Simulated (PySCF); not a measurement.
# CH5AlFGa (SMILES F[CH2][AlH][GaH2]): HF/def2-TZVP

Aim: the vertical ionisation energy of CH5AlFGa at HF/def2-TZVP, from 2 runs. The job is set up through a Python script.

Program for the calculation: PySCF 2.14.0.

2 further runs of the same task are left out: 2 set aside as unsound or not needed.

## (1) The system as given

CH5AlFGa has 9 atoms, charge 0, and is taken as a singlet. SMILES: `F[CH2][AlH][GaH2]`. The shape comes from GFN2-xTB, which is rough for such elements, and wasn't checked as a minimum. This is one conformer, not always the lowest.

Bond lengths: F1–C2 1.459 Å, C2–Al3 2.063 Å, Al3–Ga4 2.485 Å, C2–H5 1.099 Å, C2–H6 1.099 Å, Al3–H7 1.554 Å, Ga4–H8 1.610 Å, Ga4–H9 1.610 Å. Some angles: F1–C2–Al3 90.4°, C2–Al3–Ga4 91.1°, F1–C2–H5 104.2°, F1–C2–H6 104.2°, Al3–C2–H5 122.6°, Al3–C2–H6 122.8°, C2–Al3–H7 121.5°, Ga4–Al3–H7 147.4°, Al3–Ga4–H8 125.7°, Al3–Ga4–H9 125.0°.

## (2) A single-point energy at HF/def2-TZVP

Input file input.py:

```python
from pyscf import gto, scf

molecule = gto.M(
    atom='''
F       -0.826690       0.675100      -0.503400
C        0.522430       1.220410      -0.605640
Al       1.277010      -0.415200       0.400640
Ga      -0.999150      -1.386260       0.630570
H        0.446950       2.215110      -0.145300
H        0.669810       1.376790      -1.683170
H        2.796120      -0.558990       0.692290
H       -1.796380      -2.194250      -0.511000
H       -2.090100      -0.932710       1.725010
''',
    max_memory=1860,
    basis='def2-tzvp',
    verbose=3,
)

mf = scf.RHF(molecule)
mf.conv_tol = 1e-10
mf.kernel()
if not mf.converged:
    mf = mf.newton().run(mf.mo_coeff, mf.mo_occ)

etot = mf.e_tot
print(f'total energy: {etot:.8f} hartree')
```

On the command line:

```sh
$ OMP_NUM_THREADS=1 python input.py
```

The program printed:

```text
converged SCF energy = -2305.39389624938
total energy: -2305.39389625 hartree
```

Wall time 15 s (1 thread of Arm Neoverse V1, shared host); peak memory 1 GiB.

## (3) The doublet cation

Input file input.py:

```python
from pyscf import gto, scf

mol = gto.Mole()
mol.atom = '''
F     -1.562218     1.275754    -0.951288
C      0.987250     2.306241    -1.144494
Al     2.413199    -0.784614     0.757100
Ga    -1.888120    -2.619652     1.191605
H      0.844613     4.185951    -0.274577
H      1.265757     2.601756    -3.180730
H      5.283901    -1.056338     1.308238
H     -3.394666    -4.146532    -0.965650
H     -3.949717    -1.762566     3.259796
'''
mol.basis = 'def2-tzvp'
mol.max_memory = 1860
mol.verbose = 3
mol.charge = 1
mol.spin = 1
mol.unit = 'bohr'
mol.build()

hf = scf.UHF(mol)
hf.conv_tol = 1e-10
hf.kernel()
if not hf.converged:
    hf = hf.newton().run(hf.mo_coeff, hf.mo_occ)

e_tot = hf.e_tot
print('E(%s) = %.9f' % ('HF', e_tot))
```

On the command line:

```sh
$ OMP_NUM_THREADS=1 python input.py
```

The program printed:

```text
converged SCF energy = -2305.08896868548  <S^2> = 0.76773296  2S+1 = 2.017655
E(HF) = -2305.088968685
```

Run time: 39 s. Hardware: 1 thread of Arm Neoverse V1, shared host; peak memory 1 GiB.

## (4) Summary of results

At HF/def2-TZVP:

```
                                          quantity           value
                    singlet CH5AlFGa: total energy  -2305.39390 Eh
                   singlet CH5AlFGa: dipole moment          3.22 D
                     singlet CH5AlFGa: HOMO energy        -9.27 eV
                     singlet CH5AlFGa: LUMO energy         0.72 eV
                   singlet CH5AlFGa: HOMO–LUMO gap        10.00 eV
                      doublet cation: total energy  -2305.08897 Eh
doublet cation: HOMO energy (highest over α and β)       -15.74 eV
 doublet cation: LUMO energy (lowest over α and β)        -7.39 eV
                              doublet cation: ⟨S²⟩           0.768
vertical ionisation energy (to the doublet cation)        8.298 eV
```

The vertical ionisation energy comes to 8.30 eV (801 kJ/mol). −ε(HOMO) before ionisation, 9.27 eV, is 0.98 eV above this ionisation energy. Mulliken charges (singlet CH5AlFGa) run from -0.34 on F1 to +0.47 on Al3. Mulliken charges (doublet cation) run from -0.32 on F1 to +0.72 on Al3; they depend strongly on the basis.
